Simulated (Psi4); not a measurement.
# [AlF4]− (fluoroaluminate): wB97X/6-311+G(d,p), part 2 of 2

Psi4 1.11. Earlier steps stand in the parts before.

## Step 3: Doublet neutral AlF4

input.inp reads:

```
memory 2.2 GB

molecule {
  0 2
  F
  Al 1 1.688887
  F 2 1.688882 1 109.4705
  F 2 1.688892 3 109.47011 1 119.99963
  F 2 1.688837 3 109.47053 4 120.00065
  symmetry c1
  no_reorient
  no_com
}

set basis 6-311+G**
set reference uks
set puream true
set e_convergence 1e-09
set d_convergence 1e-08
set scf_type pk
set dft_radial_points 99
set dft_spherical_points 590
set maxiter 100

energy_value, wavefunction = energy("wb97x", return_wfn=True)
oeprop(wavefunction, "LOWDIN_CHARGES", "QUADRUPOLE", "DIPOLE", title="WB97X")
print_variables()
```

Run with:

```
$ psi4 input.inp input.out -n 1
```

input.out:

```text
Psi4 1.11 release

   => Loading Basis Set <=

    Name: 6-311+G**
    Role: ORBITAL
    Keyword: BASIS

         ---------------------------------------------------------
                                   SCF
                              UKS Reference
                        1 Threads,   2098 MiB Core
         ---------------------------------------------------------

  ==> Geometry <==

    Molecular point group: c1
    Full point group: C1

    Geometry (in Angstrom), charge = 0, multiplicity = 2:

       Center              X                  Y                   Z               Mass
    ------------   -----------------  -----------------  -----------------  -----------------
         F            0.000009175294     0.000016088243    -1.688885821482    18.998403162730
         AL           0.000009175294     0.000016088243     0.000001178518    26.981538530000
         F            0.000009175294    -1.592284212003     0.562941818160    18.998403162730
         F           -1.378979959939     0.796130081295     0.562982228500    18.998403162730
         F            1.378948578595     0.796115193938     0.562960101090    18.998403162730

  Running in c1 symmetry.

  Rotational constants: A =      0.11666  B =      0.11666  C =      0.11666 [cm^-1]
  Rotational constants: A =   3497.37769  B =   3497.33114  C =   3497.28111 [MHz]
  Nuclear repulsion =  239.890503312366150

  Charge       = 0
  Multiplicity = 2
  Electrons    = 49
  Nalpha       = 25
  Nbeta        = 24

  ==> Algorithm <==

  SCF Algorithm Type is PK.
  DIIS enabled.
  MOM disabled.
  Fractional occupation disabled.
  Guess Type is SAD.
  Energy threshold   = 1.00e-09
  Density threshold  = 1.00e-08
  Integral threshold = 1.00e-12

  ==> Primary Basis <==

  Basis Set: 6-311+G**
    Blend: 6-311+G**
    Number of shells: 54
    Number of basis functions: 118
    Number of Cartesian functions: 123
    Spherical Harmonics?: true
    Max angular momentum: 2

  ==> DFT Potential <==

   => LibXC <=

    Version 7.1.2

   => Composite Functional: WB97X <=

    wB97X Hyb-GGA Exchange-Correlation Functional

    Deriv               =              1
    GGA                 =           TRUE
    Meta                =          FALSE

    Exchange Hybrid     =           TRUE
    MP2 Hybrid          =          FALSE

   => Exchange-Correlation Functionals <=

    1.0000   wB97X range-separated functional

   => Exact (HF) Exchange <=

    0.8423            HF,LR [omega = 0.3000]
    0.1577               HF

   => LibXC Density Thresholds  <==

    XC_HYB_GGA_XC_WB97X:  1.00E-14

   => Molecular Quadrature <=

    Radial Scheme          =       TREUTLER
    Pruning Scheme         =           NONE
    Nuclear Scheme         =       TREUTLER

    Blocking Scheme        =         OCTREE
    BS radius alpha        =              1
    Pruning alpha          =              1
    Radial Points          =             99
    Spherical Points       =            590
    Total Points           =         283619
    Total Blocks           =           2135
    Max Points             =            256
    Max Functions          =            110
    Weights Tolerance      =       1.00E-15

  ==> Integral Setup <==

  Using in-core PK algorithm.
   Calculation information:
      Number of atoms:                   5
      Number of AO shells:              54
      Number of primitives:            101
      Number of atomic orbitals:       123
      Number of basis functions:       118

      Integral cutoff                 1.00e-12
      Number of threads:                 1

  Performing in-core PK
  Using 73952193 doubles for integral storage.
  We computed 851616 shell quartets total.
  Whereas there are 1103355 unique shell quartets.

  Computing range-separated integrals for PK
  We computed 851616 wK shell quartets total.
  Whereas there are 1103355 wK unique shell quartets.

  ==> DiskJK: Disk-Based J/K Matrices <==

    J tasked:                  Yes
    K tasked:                  Yes
    wK tasked:                 Yes
    Omega:               3.000E-01
    Memory [MiB]:             1479
    Schwarz Cutoff:          1E-12

  Cached 14.3% of DFT collocation blocks in 0.088 [GiB].

  Minimum eigenvalue in the overlap matrix is 6.6835433508E-04.
  Reciprocal condition number of the overlap matrix is 1.0035049053E-04.
    Using symmetric orthogonalization.

  ==> Pre-Iterations <==

  SCF Guess: Superposition of Atomic Densities via on-the-fly atomic UHF (no occupation information).

   -------------------------
    Irrep   Nso     Nmo
   -------------------------
     A        118     118
   -------------------------
    Total     118     118
   -------------------------

  ==> Iterations <==

                        Total Energy        Delta E     RMS |[F,P]|

   @UKS iter SAD:  -640.65625264184121   -6.40656e+02   0.00000e+00
   @UKS iter   1:  -641.80906660272979   -1.15281e+00   5.72676e-03 ADIIS/DIIS
   @UKS iter   2:  -641.78866965804093    2.03969e-02   6.51387e-03 ADIIS/DIIS
   @UKS iter   3:  -641.94217505748759   -1.53505e-01   6.92508e-04 ADIIS/DIIS
   @UKS iter   4:  -641.94375844562080   -1.58339e-03   2.85965e-04 ADIIS/DIIS
   @UKS iter   5:  -641.94410622942905   -3.47784e-04   1.03815e-04 ADIIS/DIIS
   @UKS iter   6:  -641.94418051176751   -7.42823e-05   6.23613e-05 DIIS
   @UKS iter   7:  -641.94423557559719   -5.50638e-05   3.31928e-05 DIIS
   @UKS iter   8:  -641.94429455024397   -5.89746e-05   2.90627e-05 DIIS
   @UKS iter   9:  -641.94437808464409   -8.35344e-05   3.08300e-05 DIIS
[... 30 lines of further cycles ...]
   @UKS iter  40:  -641.94506780723032    6.68251e-10   7.43170e-08 DIIS
   @UKS iter  41:  -641.94506780774111   -5.10795e-10   7.27600e-08 DIIS
   @UKS iter  42:  -641.94506780910592   -1.36481e-09   6.31619e-08 DIIS
   @UKS iter  43:  -641.94506781070402   -1.59810e-09   5.24379e-08 DIIS
   @UKS iter  44:  -641.94506781161249   -9.08472e-10   2.99476e-08 DIIS
   @UKS iter  45:  -641.94506781133634    2.76145e-10   1.88352e-08 DIIS
   @UKS iter  46:  -641.94506781121345    1.22895e-10   1.81948e-08 DIIS
   @UKS iter  47:  -641.94506781112727    8.61746e-11   1.59776e-08 DIIS
   @UKS iter  48:  -641.94506781102098    1.06297e-10   1.46848e-08 DIIS
   @UKS iter  49:  -641.94506781099358    2.73985e-11   7.05565e-09 DIIS
  Energy and wave function converged.

  ==> Post-Iterations <==

   Electrons on quadrature grid:
      Nalpha   =   25.0000006052 ; deviation = 6.052e-07
      Nbeta    =   24.0000004909 ; deviation = 4.909e-07
      Ntotal   =   49.0000010961 ; deviation = 1.096e-06

   @Spin Contamination Metric:   7.622070566E-03
   @S^2 Expected:                7.500000000E-01
   @S^2 Observed:                7.576220706E-01
   @S   Expected:                5.000000000E-01
   @S   Observed:                5.000000000E-01

    Orbital Energies [Eh]
    ---------------------

    Alpha Occupied:

       1A    -56.125455     2A    -24.817785     3A    -24.817782
       4A    -24.768283     5A    -24.768245     6A     -4.325948
       7A     -2.877018     8A     -2.876432     9A     -2.875857
      10A     -1.381345    11A     -1.371625    12A     -1.333565
      13A     -1.326482    14A     -0.689425    15A     -0.656340
      16A     -0.655316    17A     -0.632840    18A     -0.624223
      19A     -0.618542    20A     -0.614779    21A     -0.592607
      22A     -0.587132    23A     -0.580460    24A     -0.576279
      25A     -0.555306

    Alpha Virtual:

      26A      0.043936    27A      0.069798    28A      0.070573
      29A      0.070900    30A      0.144544    31A      0.168845
      32A      0.168850    33A      0.169919    34A      0.283930
      35A      0.285677    36A      0.288852    37A      0.294437
      38A      0.297701    39A      0.322291    40A      0.322385
      41A      0.325048    42A      0.350814    43A      0.378907
      44A      0.382130    45A      0.387235    46A      0.390983
      47A      0.458184    48A      0.461232    49A      0.465479
      50A      0.475170    51A      0.475193    52A      0.476192
      53A      0.625312    54A      0.643072    55A      0.643768
      56A      0.835866    57A      0.839124    58A      0.841846
      59A      0.978734    60A      0.981920    61A      0.985906
      62A      1.336174    63A      1.352908    64A      1.364683
      65A      1.403178    66A      1.415359    67A      1.420642
      68A      1.433259    69A      1.441148    70A      1.464559
      71A      1.468974    72A      1.473658    73A      1.520034
      74A      1.984125    75A      1.997061    76A      2.012305
      77A      2.213652    78A      3.781992    79A      3.794756
      80A      3.798851    81A      3.798991    82A      3.805279
      83A      3.810043    84A      3.822742    85A      3.843673
      86A      3.844966    87A      3.847520    88A      3.854528
      89A      3.865103    90A      3.887395    91A      3.898073
      92A      3.902183    93A      3.988061    94A      3.992257
      95A      4.173777    96A      4.196225    97A      4.215591
      98A      4.583566    99A      6.325713   100A      6.335866
     101A      6.336195   102A      6.373228   103A      6.379160
     104A      6.383903   105A      6.397930   106A      6.416462
     107A      6.453623   108A      6.454510   109A      6.461864
     110A      6.484094   111A      8.316548   112A      8.317667
     113A      8.318823   114A     66.717828   115A     66.732465
     116A     66.766755   117A     66.803134   118A    120.317679

    Beta Occupied:

       1A    -56.125640     2A    -24.809699     3A    -24.809687
       4A    -24.763475     5A    -24.763439     6A     -4.326122
       7A     -2.877336     8A     -2.876678     9A     -2.876042
      10A     -1.355111    11A     -1.342593    12A     -1.315764
      13A     -1.310056    14A     -0.680341    15A     -0.635520
      16A     -0.623844    17A     -0.618702    18A     -0.599087
      19A     -0.583847    20A     -0.574007    21A     -0.549133
      22A     -0.547721    23A     -0.545818    24A     -0.518448

    Beta Virtual:

      25A     -0.327571    26A      0.042258    27A      0.066747
      28A      0.068038    29A      0.068548    30A      0.145246
      31A      0.171675    32A      0.175004    33A      0.176125
      34A      0.287509    35A      0.287690    36A      0.289354
      37A      0.294343    38A      0.296450    39A      0.323106
      40A      0.324082    41A      0.324945    42A      0.351536
      43A      0.379405    44A      0.383875    45A      0.387621
      46A      0.390599    47A      0.459565    48A      0.462516
      49A      0.466503    50A      0.474216    51A      0.474257
      52A      0.475194    53A      0.624694    54A      0.643543
      55A      0.643943    56A      0.837661    57A      0.840337
      58A      0.842531    59A      0.980725    60A      0.982752
      61A      0.986171    62A      1.356065    63A      1.360244
      64A      1.368092    65A      1.418386    66A      1.424202
      67A      1.426667    68A      1.436995    69A      1.444653
      70A      1.475658    71A      1.476292    72A      1.476795
      73A      1.523566    74A      1.996663    75A      2.007253
      76A      2.019442    77A      2.222854    78A      3.813846
      79A      3.819463    80A      3.828948    81A      3.830267
      82A      3.830751    83A      3.834939    84A      3.836892
      85A      3.862724    86A      3.867987    87A      3.868132
      88A      3.871755    89A      3.873519    90A      3.904901
      91A      3.909544    92A      3.922555    93A      4.002586
      94A      4.004195    95A      4.191240    96A      4.207725
      97A      4.223498    98A      4.585590    99A      6.347195
     100A      6.357747   101A      6.376768   102A      6.387222
     103A      6.395420   104A      6.396483   105A      6.406473
     106A      6.422737   107A      6.468926   108A      6.469671
     109A      6.479059   110A      6.490962   111A      8.316465
     112A      8.317583   113A      8.318699   114A     66.725832
     115A     66.739919   116A     66.771351   117A     66.808280
     118A    120.317475

    Final Occupation by Irrep:
              A
    DOCC [    24 ]
    SOCC [     1 ]
    NA   [    25 ]
    NB   [    24 ]

  @UKS Final Energy:  -641.94506781099358

   => Energetics <=

    Nuclear Repulsion Energy =            239.8905033123661497
    One-Electron Energy =               -1372.4373260031779864
    Two-Electron Energy =                 535.2238615456267325
    DFT Exchange-Correlation Energy =     -44.6221066658083529
    Empirical Dispersion Energy =           0.0000000000000000
    VV10 Nonlocal Energy =                  0.0000000000000000
    Total Energy =                       -641.9450678109935780

  UHF NO Occupations:
  HONO-2 :   23  A 1.9987218
  HONO-1 :   24  A 1.9980989
  HONO-0 :   25  A 1.0000000
  LUNO+0 :   26  A 0.0019011
  LUNO+1 :   27  A 0.0012782
  LUNO+2 :   28  A 0.0003584
  LUNO+3 :   29  A 0.0000567

Computation Completed

Properties will be evaluated at   0.000000,   0.000000,   0.000000 [a0]

Properties computed using the SCF density matrix

 Multipole Moments:

 ------------------------------------------------------------------------------------
     Multipole            Electronic (a.u.)      Nuclear  (a.u.)        Total (a.u.)
 ------------------------------------------------------------------------------------

 L = 1.  Multiply by 2.5417464519 to convert [e a0] to [Debye]
 Dipole X            :         -0.2559529            0.0000038           -0.2559492
 Dipole Y            :         -0.1477676            0.0000066           -0.1477610
 Dipole Z            :          0.2087371            0.0000005            0.2087376
 Magnitude           :                                                    0.3618213

 ------------------------------------------------------------------------------------

	total time  =        102 seconds =       1.70 minutes

Properties will be evaluated at   0.000000,   0.000000,   0.000000 [a0]

Properties computed using the WB97X density matrix

 Multipole Moments:

 ------------------------------------------------------------------------------------
     Multipole            Electronic (a.u.)      Nuclear  (a.u.)        Total (a.u.)
 ------------------------------------------------------------------------------------

 L = 1.  Multiply by 2.5417464519 to convert [e a0] to [Debye]
 Dipole X            :         -0.2559529            0.0000038           -0.2559492
 Dipole Y            :         -0.1477676            0.0000066           -0.1477610
 Dipole Z            :          0.2087371            0.0000005            0.2087376
 Magnitude           :                                                    0.3618213

 L = 2.  Multiply by 1.3450342976 to convert [e a0^2] to [Debye ang]
 Quadrupole XX       :       -146.6429025          122.2295650          -24.4133376
 Quadrupole XY       :         -0.4427106           -0.0019323           -0.4446429
 Quadrupole XZ       :         -0.4009230           -0.0018805           -0.4028035
 Quadrupole YY       :       -146.1261187          122.2265634          -23.8995553
 Quadrupole YZ       :         -0.2325277           -0.0000759           -0.2326037
 Quadrupole ZZ       :       -147.2285072          122.2304315          -24.9980757
 Traceless XX        :          0.0229403            0.0007117            0.0236520
 Traceless YY        :          0.5397241           -0.0022899            0.5374342
 Traceless ZZ        :         -0.5626644            0.0015782           -0.5610862

 ------------------------------------------------------------------------------------
  Lowdin Charges: (a.u.)
   Center  Symbol    Alpha    Beta     Spin     Total
       1     F     4.72358  4.52564  0.19794 -0.24921
       2    AL     6.06607  6.12295 -0.05688  0.81098
       3     F     4.74341  4.41283  0.33058 -0.15623
       4     F     4.74341  4.41284  0.33057 -0.15625
       5     F     4.72354  4.52574  0.19780 -0.24928

  Total alpha = 25.00000, Total beta = 24.00000, Total charge = -0.00000

  Variable Map:
  ----------------------------------------------------------------------------
  "CURRENT ENERGY"              =>    -641.945067810994
  "CURRENT REFERENCE ENERGY"    =>    -641.945067810994
  "DD SOLVATION ENERGY"         =>       0.000000000000
  "DFT FUNCTIONAL TOTAL ENERGY" =>    -641.945067810994
  "DFT TOTAL ENERGY"            =>    -641.945067810994
  "DFT VV10 ENERGY"             =>       0.000000000000
  "DFT XC ENERGY"               =>     -44.622106665808
  "GRID ELECTRONS ALPHA"        =>      25.000000605184
  "GRID ELECTRONS BETA"         =>      24.000000490904
  "GRID ELECTRONS TOTAL"        =>      49.000001096088
  "NUCLEAR REPULSION ENERGY"    =>     239.890503312366
  "ONE-ELECTRON ENERGY"         =>   -1372.437326003178
  "PCM POLARIZATION ENERGY"     =>       0.000000000000
  "PE ENERGY"                   =>       0.000000000000
  "SCF ITERATION ENERGY"        =>    -641.945067810994
  "SCF ITERATIONS"              =>      49.000000000000
  "SCF TOTAL ENERGY"            =>    -641.945067810994
  "TWO-ELECTRON ENERGY"         =>     535.223861545627
  "XC GRID RADIAL POINTS"       =>      99.000000000000
  "XC GRID SPHERICAL POINTS"    =>     590.000000000000
  "XC GRID TOTAL POINTS"        =>  283619.000000000000

  Array Variable Map:
  ----------------------------------------------------------------------------
  "CURRENT DIPOLE"              =>      -0.255949158320 ... 0.208737553454 1 by 3
  "SCF DIPOLE"                  =>      -0.255949158320 ... 0.208737553454 1 by 3
  "SCF TOTAL ENERGIES"          =>    -640.656252641841 ... -641.945067810994 1 by 50
  "WB97X DIPOLE"                =>      -0.255949158320 ... 0.208737553454 1 by 3
  "WB97X QUADRUPOLE"            =>     -24.413337554871 ... -24.998075698985 1 by 6

    Psi4 run time: 0:01:41.49
```

It took 1.7 min on 1 thread of Intel Xeon Platinum 8488C (Sapphire Rapids), shared host; peak memory 0.87 GiB.

## Step 4: What came out

This closing draws on all 2 parts.

At wB97X/6-311+G**:

```
                                                              quantity          value
                                         singlet [AlF4]−: total energy  -642.25754 Eh
                                          singlet [AlF4]−: HOMO energy       -8.11 eV
                                          singlet [AlF4]−: LUMO energy        5.23 eV
singlet [AlF4]−: HOMO–LUMO gap (to an unbound level, set by the basis)       13.34 eV
                                    doublet neutral AlF4: total energy  -641.94507 Eh
                                   doublet neutral AlF4: dipole moment         0.92 D
              doublet neutral AlF4: HOMO energy (highest over α and β)      -14.11 eV
               doublet neutral AlF4: LUMO energy (lowest over α and β)       -8.91 eV
                                            doublet neutral AlF4: ⟨S²⟩          0.758
                   vertical detachment energy (to the doublet neutral)       8.503 eV
```

In words: The vertical ionisation energy comes to 8.50 eV (196 kcal/mol). The negative HOMO energy of the first species, 8.11 eV, lies 0.39 eV below that difference.
